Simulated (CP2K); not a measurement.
# GFN2-xTB run of CH7BSSi (SMILES CB([SiH3])S)

What is the energy difference between two shapes of CH7BSSi at GFN2-xTB? 

The results are computed with CP2K 2026.2.

2 further runs of the same task are left out: 2 set aside as unsound or not needed.

**1. The molecule**

CH7BSSi has 11 atoms, charge 0, and is taken as a singlet. As SMILES, `CB([SiH3])S`. The shape is that of a GFN2-xTB optimisation. This is one conformer, not always the lowest.

Bond lengths: C1–B2 1.580 Å, B2–Si3 1.973 Å, B2–S4 1.781 Å, C1–H5 1.091 Å, C1–H6 1.091 Å, C1–H7 1.089 Å, Si3–H8 1.475 Å, Si3–H9 1.468 Å, Si3–H10 1.470 Å, S4–H11 1.333 Å. Some angles: C1–B2–Si3 121.9°, C1–B2–S4 116.3°, Si3–B2–S4 121.9°, B2–C1–H5 111.1°, B2–C1–H6 110.8°, B2–C1–H7 114.1°, B2–Si3–H8 112.7°, B2–Si3–H9 113.5°, B2–Si3–H10 112.2°, B2–S4–H11 99.8°.

**2. Energy and forces at GFN2-xTB**

mol.inp

```
&global
  project mol
  run_type ENERGY_FORCE
  print_level MEDIUM
&end global

&force_eval
  method QUICKSTEP
  &dft
    &qs
      method XTB
      eps_default 1.0E-10
      &xtb
        gfn_type TBLITE
        &tblite
          method GFN2
        &end tblite
        check_atomic_charges F
      &end xtb
    &end qs
    &poisson
      periodic NONE
      poisson_solver ANALYTIC
    &end poisson
    &scf
      scf_guess ATOMIC
      eps_scf 1.0E-06
      max_scf 150
      added_mos 2
      &diagonalization
        algorithm STANDARD
      &end diagonalization
      &mixing
        method DIRECT_P_MIXING
        alpha 0.4
      &end mixing
      &smear ON
        method FERMI_DIRAC
        electronic_temperature [K] 300
      &end smear
    &end scf
    &print
      &moments
        periodic F
        reference COM
        max_moment 1
      &end moments
      &mo ON
        energies T
        occupation_numbers T
        ndigits 6
        &each
          qs_scf 0
        &end each
        add_last NUMERIC
      &end mo
      &hirshfeld OFF
      &end hirshfeld
    &end print
  &end dft
  &subsys
    &cell
      abc 15.3 16.4 16.2
      periodic NONE
    &end cell
    &coord
      C     -0.183650     1.443410    -0.858950
      B     -0.278400    -0.065890    -0.399610
      Si     0.607530    -0.713740     1.240220
      S     -1.216680    -1.153050    -1.453830
      H      0.855230     1.754500    -0.975070
      H     -0.603820     2.106280    -0.101230
      H     -0.695640     1.656710    -1.796530
      H      0.107300    -2.031610     1.674430
      H      0.440400     0.184070     2.389740
      H      2.056190    -0.887110     1.057130
      H     -1.088460    -2.293570    -0.776290
    &end coord
    &topology
      &center_coordinates
      &end center_coordinates
    &end topology
  &end subsys
  &print
    &forces ON
    &end forces
  &end print
&end force_eval
```

On the command line:

```
$ OMP_NUM_THREADS=1 cp2k.psmp -i mol.inp > mol.out 2>&1
```

Output:

```text
CP2K| version string:                                       CP2K version 2026.2
[...]
 GLOBAL| Method name                                                        CP2K
[...]
 GLOBAL| Run type                                                   ENERGY_FORCE
[...]
                             - Atoms:                                         11
[...]
                             - Spherical basis functions:                     33
[...]
 Number of electrons:                                                         24
[...]
  *** SCF run converged in    15 steps ***
[...]
  Fermi energy:                                                -0.29211336579569
[...]
 TB_DIPOLE| Moment [Debye]          0.27716935      -0.05018134       0.46759872
 TB_DIPOLE| Derivative [a.u.]       0.00000000       0.00000000       0.00000000
[...]
 ENERGY| Total FORCE_EVAL ( QS ) energy [hartree]            -11.914695570912302
 FORCES| Atomic forces [hartree/bohr]
 FORCES|   Atom     x               y               z               |f|
 FORCES|      1 -1.24326445E-04 -1.49022913E-04 -3.85964591E-05   1.97875163E-04
 FORCES|      2 -1.33025596E-04 -7.21190369E-05 -2.40485201E-05   1.53216500E-04
 FORCES|      3  8.10666395E-05 -1.62754371E-05 -4.96923844E-05   9.64677301E-05
 FORCES|      4  1.07441479E-04  4.32289187E-05  1.11439635E-04   1.60720886E-04
 FORCES|      5  1.54682606E-04  2.66202570E-05 -1.96356651E-06   1.56968794E-04
 FORCES|      6 -2.53048503E-05  7.15875382E-05  1.27285929E-04   1.48212074E-04
 FORCES|      7  1.01681577E-05  3.53043747E-05 -1.19960161E-04   1.25460075E-04
 FORCES|      8  3.23534367E-05  1.10076714E-06  1.40476526E-05   3.52887106E-05
 FORCES|      9 -1.09954025E-05 -2.56262754E-05 -2.40115601E-05   3.67989115E-05
 FORCES|     10 -6.27592726E-05  3.23086201E-05  2.67705870E-05   7.54932948E-05
 FORCES|     11 -2.93007528E-05  5.28931864E-05 -2.12711533E-05   6.40990268E-05
 FORCES| Sum     3.77370119E-17  7.20249056E-17  9.36953965E-17
 FORCES| Total atomic force                                       1.24058439E-16
[...]
```

Wall time 0.28 s (1 thread of Arm Neoverse V1, shared host).

**3. The distorted shape at the same level**

qs.inp

```
&GLOBAL
    PROJECT_NAME qs
    RUN_TYPE ENERGY_FORCE
    PRINT_LEVEL MEDIUM
&END GLOBAL

&FORCE_EVAL
    METHOD Quickstep
    &DFT
        CHARGE 0
        MULTIPLICITY 1
        &QS
            METHOD XTB
            EPS_DEFAULT 1.0E-10
            &XTB
                GFN_TYPE TBLITE
                &TBLITE
                    METHOD GFN2
                &END TBLITE
                CHECK_ATOMIC_CHARGES F
            &END XTB
        &END QS
        &POISSON
            PERIODIC NONE
            POISSON_SOLVER ANALYTIC
        &END POISSON
        &SCF
            SCF_GUESS ATOMIC
            EPS_SCF 1.0E-06
            MAX_SCF 150
            ADDED_MOS 2
            &DIAGONALIZATION
                ALGORITHM STANDARD
            &END DIAGONALIZATION
            &MIXING
                METHOD DIRECT_P_MIXING
                ALPHA 0.4
            &END MIXING
            &SMEAR ON
                METHOD FERMI_DIRAC
                ELECTRONIC_TEMPERATURE [K] 300
            &END SMEAR
        &END SCF
        &PRINT
            &MOMENTS
                PERIODIC F
                REFERENCE COM
                MAX_MOMENT 1
            &END MOMENTS
            &MO ON
                ENERGIES T
                OCCUPATION_NUMBERS T
                NDIGITS 6
                &EACH
                    QS_SCF 0
                &END EACH
                ADD_LAST NUMERIC
            &END MO
            &HIRSHFELD OFF
            &END HIRSHFELD
        &END PRINT
    &END DFT
    &SUBSYS
        &CELL
            ABC [angstrom] 15.3 16.4 16.1
            PERIODIC NONE
        &END CELL
        &COORD
            C     -0.173107     1.445304    -0.902948
            B     -0.281028    -0.065200    -0.403109
            Si     0.583692    -0.701966     1.237701
            S     -1.226477    -1.156062    -1.457639
            H      0.864687     1.751822    -0.977664
            H     -0.577630     2.102160    -0.112408
            H     -0.669290     1.643988    -1.766137
            H      0.127269    -2.067925     1.667072
            H      0.478635     0.166080     2.375889
            H      2.050763    -0.890854     1.087371
            H     -1.118619    -2.281501    -0.800209
        &END COORD
        &TOPOLOGY
            &CENTER_COORDINATES
            &END CENTER_COORDINATES
        &END TOPOLOGY
    &END SUBSYS
    &PRINT
        &FORCES ON
        &END FORCES
    &END PRINT
&END FORCE_EVAL
```

On the command line:

```
$ OMP_NUM_THREADS=1 cp2k.psmp -i qs.inp -o qs.out
```

Output:

```text
CP2K| version string:                                       CP2K version 2026.2
[...]
 GLOBAL| Method name                                                        CP2K
[...]
 GLOBAL| Run type                                                   ENERGY_FORCE
[...]
                             - Atoms:                                         11
[...]
                             - Spherical basis functions:                     33
[...]
 Number of electrons:                                                         24
[...]
  *** SCF run converged in    16 steps ***
[...]
  Fermi energy:                                                -0.29488589384375
[...]
 TB_DIPOLE| Moment [Debye]          0.12047486       0.11290508       0.41953130
 TB_DIPOLE| Derivative [a.u.]       0.00000000       0.00000000       0.00000000
[...]
 ENERGY| Total FORCE_EVAL ( QS ) energy [hartree]            -11.909400561573953
 FORCES| Atomic forces [hartree/bohr]
 FORCES|   Atom     x               y               z               |f|
 FORCES|      1  2.00387026E-02 -1.25249041E-02  5.93083070E-02   6.38427608E-02
 FORCES|      2 -1.87223841E-03  2.49541224E-03 -5.91237756E-03   6.68495081E-03
 FORCES|      3  8.47294426E-03 -1.70245607E-02 -4.37529936E-03   1.95133210E-02
 FORCES|      4 -1.78855293E-04  1.04519713E-02 -5.02935426E-03   1.16004353E-02
 FORCES|      5  4.02651216E-03  3.63213489E-04 -3.62988842E-03   5.43330600E-03
 FORCES|      6  3.60681143E-04 -2.70452103E-03 -4.51146745E-03   5.27236792E-03
 FORCES|      7 -2.49440813E-02  1.12250806E-02 -4.80886348E-02   5.53238323E-02
 FORCES|      8  5.58611169E-04  8.05906864E-03 -2.19353670E-03   8.37091614E-03
 FORCES|      9 -3.40457510E-03  7.49184515E-03  9.80392386E-03   1.27998359E-02
 FORCES|     10 -4.34963165E-03  9.17124763E-04 -1.68266052E-03   4.75307897E-03
 FORCES|     11  1.29193039E-03 -8.74973039E-03  6.31098820E-03   1.08653319E-02
 FORCES| Sum    -4.77048956E-18 -1.68268177E-16  9.19403442E-17
 FORCES| Total atomic force                                       1.91807101E-16
[...]
```

Wall time 0.28 s (1 thread of Arm Neoverse V1, shared host).

**4. Results**

At GFN2-xTB:

```
                                                  quantity         value
                                 first shape: total energy  -11.91470 Eh
    first shape: dipole moment (from atomic charges alone)        0.55 D
                                  first shape: HOMO energy     -10.31 eV
                                  first shape: LUMO energy      -7.05 eV
                                first shape: HOMO–LUMO gap       3.25 eV
                     first shape: largest force on an atom    0.010 eV/Å
                             distorted shape: total energy  -11.90940 Eh
distorted shape: dipole moment (from atomic charges alone)        0.45 D
                              distorted shape: HOMO energy     -10.39 eV
                              distorted shape: LUMO energy      -7.13 eV
                            distorted shape: HOMO–LUMO gap       3.26 eV
                 distorted shape: largest force on an atom    3.283 eV/Å
                    energy change with the atoms displaced      0.144 eV
```

In words: With the atoms displaced the energy rises by 0.14 eV (3.3 kcal/mol). The dipole (first shape) comes from point charges on the atoms alone, without atomic dipoles, so it is partial. The dipole (distorted shape) comes from point charges on the atoms alone, without atomic dipoles, so it is partial.
